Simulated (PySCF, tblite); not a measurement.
**C5H6BCl3: geometry, infrared bands and NMR shifts**

Aim: predict the infrared bands and NMR shifts of C5H6BCl3 (`C/C=C(Cl)/C=C/B(Cl)Cl`).

Computed with tblite 0.8.0 and PySCF 2.14.0, with density-fitted response routines of our own, on a single molecule in the gas phase. Atoms are numbered from 0 throughout.

### Step 1. Starting geometry

15 atoms, charge 0, multiplicity 1; geometry from: force field or distance geometry start.

Bonds of the start (Å): C0–C1 1.49, C1–C2 1.35, C2–Cl3 1.75, C2–C4 1.45, C4–C5 1.31, C5–B6 1.56, B6–Cl7 1.84, B6–Cl8 1.87, C0–H9 1.11, C0–H10 1.10, C0–H11 1.11, C1–H12 1.06, C4–H13 1.09, C5–H14 1.10.

### Step 2. Geometry optimisation with GFN2-xTB

Job settings and geometry (Å):

```
{"job": {"kind": "relax", "xc": "GFN2-xTB", "basis": "xTB"}, "charge": 0, "multiplicity": 1}
C     -2.891400    -0.486500     0.155300
C     -1.618500    -0.417000    -0.621800
C     -0.511600    -0.213900     0.119200
Cl    -0.757800    -0.031300     1.841600
C      0.804400    -0.126000    -0.477500
C      1.817700     0.088000     0.332200
B      3.299700     0.208600    -0.154100
Cl     3.731400    -0.762500    -1.656000
Cl     4.615400     0.268000     1.167700
H     -2.845400    -1.296500     0.912700
H     -3.731900    -0.630900    -0.545200
H     -2.955800     0.468600     0.720300
H     -1.582400    -0.539000    -1.674300
H      0.994200    -0.225200    -1.548000
H      1.627600     0.197700     1.405800
```

Started as:

```
$ OMP_NUM_THREADS=1 python probes_run.py task.json out
```

One launch serves the whole session: the jobs run in the order shown.

Log:

```text
step      E/eV     max force
  0    -779.37305    3.186
  1    -779.65763    2.085
  2    -779.92829    1.405
  3    -780.04212    0.725
  4    -780.08131    0.625
  5    -780.13091    0.665
  6    -780.15022    0.436
  7    -780.16989    0.364
  8    -780.18350    0.318
  9    -780.19309    0.239
 10    -780.20236    0.241
 11    -780.21179    0.242
 12    -780.22028    0.284
 13    -780.22719    0.252
 14    -780.23354    0.223
 15    -780.24112    0.237
 16    -780.24852    0.204
 17    -780.25299    0.130
 18    -780.25543    0.119
 19    -780.25769    0.116
 20    -780.26053    0.173
 21    -780.26380    0.171
 22    -780.26683    0.131
 23    -780.26928    0.125
 24    -780.27141    0.124
 25    -780.27338    0.122
 26    -780.27507    0.096
 27    -780.27663    0.095
 28    -780.27818    0.103
 29    -780.27963    0.118
 30    -780.28099    0.116
 31    -780.28246    0.092
 32    -780.28419    0.096
 33    -780.28612    0.112
 34    -780.28793    0.108
 35    -780.28952    0.101
 36    -780.29107    0.109
 37    -780.29269    0.098
 38    -780.29408    0.076
 39    -780.29499    0.060
 40    -780.29555    0.058
 41    -780.29595    0.051
 42    -780.29618    0.032
 43    -780.29630    0.031
 44    -780.29637    0.031
 45    -780.29646    0.027
 46    -780.29657    0.034
 47    -780.29666    0.026
 48    -780.29673    0.020
 49    -780.29678    0.024
 50    -780.29685    0.026
 51    -780.29693    0.033
 52    -780.29701    0.027
 53    -780.29709    0.022
 54    -780.29716    0.022
 55    -780.29725    0.023
 56    -780.29733    0.026
 57    -780.29740    0.019
 58    -780.29745    0.016
 59    -780.29749    0.016
 60    -780.29752    0.017
 61    -780.29754    0.012
 62    -780.29756    0.013
 63    -780.29760    0.017
 64    -780.29765    0.031
 65    -780.29773    0.042
 66    -780.29783    0.039
 67    -780.29793    0.021
 68    -780.29800    0.017
 69    -780.29805    0.017
 70    -780.29809    0.022
 71    -780.29813    0.015
 72    -780.29814    0.011
 73    -780.29815    0.006
```

Hardware: 1 thread of Arm Neoverse V1, shared host.

The steps of the relaxation: (not every step is listed)

```tsv
step	energy from step 0 (eV)	largest force (eV/Å)
0	0.0000	3.1865
1	-0.2846	2.0854
2	-0.5552	1.4047
3	-0.6691	0.7250
4	-0.7083	0.6253
5	-0.7579	0.6651
6	-0.7772	0.4359
7	-0.7968	0.3640
8	-0.8104	0.3184
14	-0.8605	0.2234
20	-0.8875	0.1727
26	-0.9020	0.0965
32	-0.9111	0.0961
38	-0.9210	0.0756
44	-0.9233	0.0308
50	-0.9238	0.0260
56	-0.9243	0.0257
62	-0.9245	0.0128
68	-0.9249	0.0165
69	-0.9250	0.0171
70	-0.9250	0.0223
71	-0.9251	0.0152
72	-0.9251	0.0107
73	-0.9251	0.0065
```

Close pairs (by a distance rule), those that changed most:

```tsv
bond	before (Å)	after (Å)	change (Å)
B6–Cl8	1.866	1.723	-0.143
B6–Cl7	1.840	1.727	-0.113
C4–C5	1.315	1.348	+0.033
C5–B6	1.564	1.539	-0.025
C0–H11	1.112	1.090	-0.022
C1–H12	1.060	1.080	+0.020
C0–H9	1.110	1.091	-0.019
C0–H10	1.104	1.085	-0.018
```

The final coordinates are the input of the step that follows.

### Step 3. Vibrational analysis with GFN2-xTB

Job settings and geometry (Å):

```
{"job": {"kind": "ir", "xc": "GFN2-xTB", "basis": "xTB"}, "charge": 0, "multiplicity": 1}
C     -2.991769    -0.451250     0.028348
C     -1.597863    -0.455925    -0.487394
C     -0.511224    -0.220921     0.263259
Cl    -0.710942     0.113902     1.954367
C      0.831080    -0.226809    -0.254309
C      1.957366     0.005789     0.448267
B      3.373002    -0.003018    -0.156167
Cl     3.628776    -0.337174    -1.831131
Cl     4.747240     0.325083     0.829665
H     -3.132505    -1.267159     0.738304
H     -3.709603    -0.561508    -0.778224
H     -3.193867     0.474544     0.566550
H     -1.448339    -0.668769    -1.535840
H      0.902246    -0.439887    -1.313485
H      1.851988     0.215435     1.505877
```

Log:

```text
mode    cm-1     km/mol
  1     -74.1      1.76
  2      28.3      0.67
  3      70.6      0.60
  4      75.1      0.25
  5     130.9      0.48
  6     154.9      0.57
  7     183.6      0.58
  8     234.9      2.79
  9     274.0      0.77
 10     321.0      1.81
 11     404.3     10.58
 12     409.2      5.94
 13     511.6      3.57
 14     518.7     13.03
 15     611.7     14.74
 16     633.1      1.57
 17     756.3     18.71
 18     775.8    121.33
 19     798.2      0.05
 20    1001.1     14.74
 21    1009.3      7.65
 22    1016.4      3.60
 23    1065.3    277.59
 24    1115.4     37.81
 25    1177.8     17.95
 26    1212.5     94.67
 27    1261.0     34.82
 28    1304.6      2.76
 29    1397.5     20.72
 30    1458.3     12.28
 31    1466.8      8.02
 32    1586.3    411.80
 33    1625.0     24.09
 34    2992.3      6.13
 35    3013.5      6.14
 36    3050.6      1.72
 37    3061.8     30.45
 38    3063.3     15.26
 39    3078.8     25.20
```

Hardware: 1 thread of Arm Neoverse V1, shared host.

The strongest bands and the atoms that carry them (share of the mass-weighted mode):

```tsv
cm⁻¹	km/mol	atoms
776	121.3	B6 76 %
1065	277.6	B6 55 %, C5 23 %, H14 11 %
1115	37.8	C1 40 %, C0 26 %, H11 13 %
1212	94.7	C2 20 %, H12 17 %, C4 15 %, H14 14 %
1261	34.8	H12 41 %, H14 30 %
1586	411.8	C4 48 %, C5 35 %
3062	30.4	H14 58 %, H13 26 %
3079	25.2	H12 83 %
```

### Step 4. Nuclear shieldings: PBE0/pcSseg-1

The job, as its differences from that of step 3:

```diff
@@ -1,2 +1,2 @@
-{"job": {"kind": "ir", "xc": "GFN2-xTB", "basis": "xTB"}, "charge": 0, "multiplicity": 1}
+{"job": {"kind": "nmr", "xc": "PBE0", "basis": "pcSseg-1"}, "charge": 0, "multiplicity": 1}
 C     -2.991769    -0.451250     0.028348
```

Level: GIAO PBE0/pcSseg-1 NMR shielding, non-relativistic, gas phase.

Log:

```text
coarse grid: 15112 points
cycle   1  E = -1598.7574056909  dE =  1.251e+00  |g| = 4.021e-01  |ddm| = 3.790e+00
cycle   2  E = -1598.7503936974  dE =  7.012e-03  |g| = 4.583e-01  |ddm| = 8.314e-01
cycle   3  E = -1598.7993788799  dE = -4.899e-02  |g| = 9.292e-02  |ddm| = 4.618e-01
cycle   4  E = -1598.8011856582  dE = -1.807e-03  |g| = 4.219e-02  |ddm| = 1.280e-01
cycle   5  E = -1598.8016279015  dE = -4.422e-04  |g| = 9.795e-03  |ddm| = 5.123e-02
cycle   6  E = -1598.8016521104  dE = -2.421e-05  |g| = 3.212e-03  |ddm| = 1.233e-02
cycle   7  E = -1598.8016541925  dE = -2.082e-06  |g| = 1.656e-03  |ddm| = 4.395e-03
final grid: 134720 points
cycle   8  E = -1598.8501554933  dE = -4.386e-05  |g| = 8.174e-03  |ddm| = 3.693e-02
cycle   9  E = -1598.8501479389  dE =  7.554e-06  |g| = 9.312e-03  |ddm| = 1.837e-02
cycle  10  E = -1598.8501701705  dE = -2.223e-05  |g| = 2.248e-03  |ddm| = 1.165e-02
cycle  11  E = -1598.8501713346  dE = -1.164e-06  |g| = 6.058e-04  |ddm| = 2.421e-03
cycle  12  E = -1598.8501714330  dE = -9.840e-08  |g| = 1.065e-04  |ddm| = 7.828e-04
cycle  13  E = -1598.8501714354  dE = -2.453e-09  |g| = 4.887e-05  |ddm| = 1.804e-04
cycle  14  E = -1598.8501714360  dE = -5.539e-10  |g| = 1.466e-05  |ddm| = 5.682e-05
converged SCF energy = -1598.8501714360

GIAO shielding tensors (ppm)
atom      isotropic    diamagn.    paramagn.     s11        s22        s33       span
  0 C      168.380     246.398     -78.018    153.763    169.787    181.589     27.826
  1 C       38.789     254.678    -215.889    -63.880     34.059    146.188    210.068
  2 C       38.257     257.420    -219.163    -57.839     72.077    100.532    158.371
  3 Cl     760.204    1149.202    -388.998    533.297    839.553    907.762    374.466
  4 C       27.131     254.456    -227.325    -79.953     24.574    136.773    216.726
  5 C       51.581     255.733    -204.152    -40.583     34.665    160.661    201.244
  6 B       48.135     190.406    -142.271     19.579     38.790     86.037     66.459
  7 Cl     740.579    1146.856    -406.277    466.550    799.138    956.050    489.500
  8 Cl     691.708    1144.952    -453.244    437.651    742.574    894.900    457.249
  9 H       29.514      28.082       1.432     24.830     28.378     35.334     10.504
 10 H       29.716      26.934       2.782     25.054     27.709     36.385     11.331
 11 H       29.388      28.915       0.473     24.426     29.349     34.388      9.962
 12 H       24.991      33.695      -8.704     22.269     23.630     29.075      6.806
 13 H       24.247      33.531      -9.284     20.985     21.050     30.706      9.722
 14 H       24.900      32.721      -7.821     20.690     21.107     32.903     12.213
```

Wall time 45 s (1 thread of Arm Neoverse V1, shared host); peak memory 0.93 GiB.

Shifts follow as δ = σ(reference) − σ, with reference shieldings (ppm) from runs at the same level and on the same kind of geometry: 1H TMS 31.72, 13C TMS 186.9, 11B BF3·OEt2 100.1, 35Cl HCl 950. The references are single molecules in the gas phase. Atoms listed in one row are averaged.

```tsv
atoms	environment	σ (ppm)	δ (ppm)	δ scaled to CDCl3
C4	alkene CH	27.1	159.8	154.0
C2	fully substituted alkene carbon	38.3	148.7	143.2
C1	alkene CH	38.8	148.1	142.7
C5	alkene CH	51.6	135.3	130.2
C0	allylic methyl carbon	168.4	18.5	16.2
H13	hydrogen on an alkene CH	24.25	7.47	7.15
H14	hydrogen on an alkene CH	24.90	6.82	6.53
H12	hydrogen on an alkene CH	24.99	6.73	6.45
H9, H10, H11	hydrogen on an allylic methyl carbon	29.54	2.18	2.16
Cl7, Cl8	chlorine bonded to B	716	234	–
Cl3	chlorine bonded to C	760	190	–
B6	boron bonded to C, 2 Cl	48.1	51.9	–
```

The scaled column applies a straight-line fit of computed shieldings to shifts measured in CDCl3, with any fitted terms for Cl, Br or S neighbours (root-mean-square error 0.16 ppm for H, 1.9 ppm for C).

Charges from the same density, by scheme (e):

```tsv
atoms	Mulliken	IAO	Hirshfeld	ESP fit
C0	-0.20	-0.43	-0.12	-0.50
C1	-0.13	-0.11	-0.02	0.11
C2	-0.18	-0.02	0.01	-0.11
Cl3	-0.09	-0.04	0.01	-0.03
C4	-0.01	-0.08	-0.03	-0.16
C5	-0.29	-0.31	-0.15	-0.03
B6	0.50	0.11	0.14	0.15
Cl7, Cl8	-0.19	-0.05	-0.06	-0.11
```

Mayer bond orders: C0–C1 1.08, C1–C2 1.70, C2–Cl3 1.12, C2–C4 1.10, C4–C5 1.75, C5–B6 1.06, B6–Cl7 1.12, B6–Cl8 1.13.

### Step 5. Results

```
                                                                quantity                                 value
                               strongest single infrared mode (GFN2-xTB)                 1586 cm⁻¹, 412 km/mol
                                            zero-point energy (GFN2-xTB)                         61.3 kcal/mol
                                  13C shifts against TMS (PBE0/pcSseg-1)  159.8, 148.7, 148.1, 135.3, 18.5 ppm
  1H shifts against TMS (PBE0/pcSseg-1, means over atoms taken as alike)            7.47, 6.82, 6.73, 2.18 ppm
35Cl shifts against HCl (PBE0/pcSseg-1, means over atoms taken as alike)                          234, 190 ppm
                             11B shifts against BF3·OEt2 (PBE0/pcSseg-1)                              51.9 ppm
```

In words: The optimisation took 73 steps and gained 0.925 eV; among the close pairs (by a distance rule), B6–Cl8 changed most, from 1.866 to 1.723 Å. The lowest mode is imaginary (74i cm⁻¹), so the xTB geometry is not a minimum. The strongest single mode, at 1586 cm⁻¹, moves mainly C4 and C5. GFN2-xTB is a fitted tight-binding method: band positions and strengths are rough. Its intensities can rank the bands wrongly. At PBE0/pcSseg-1: Shielding is most anisotropic at Cl7, Cl8 (span 473 ppm, paramagnetic term -430 ppm).
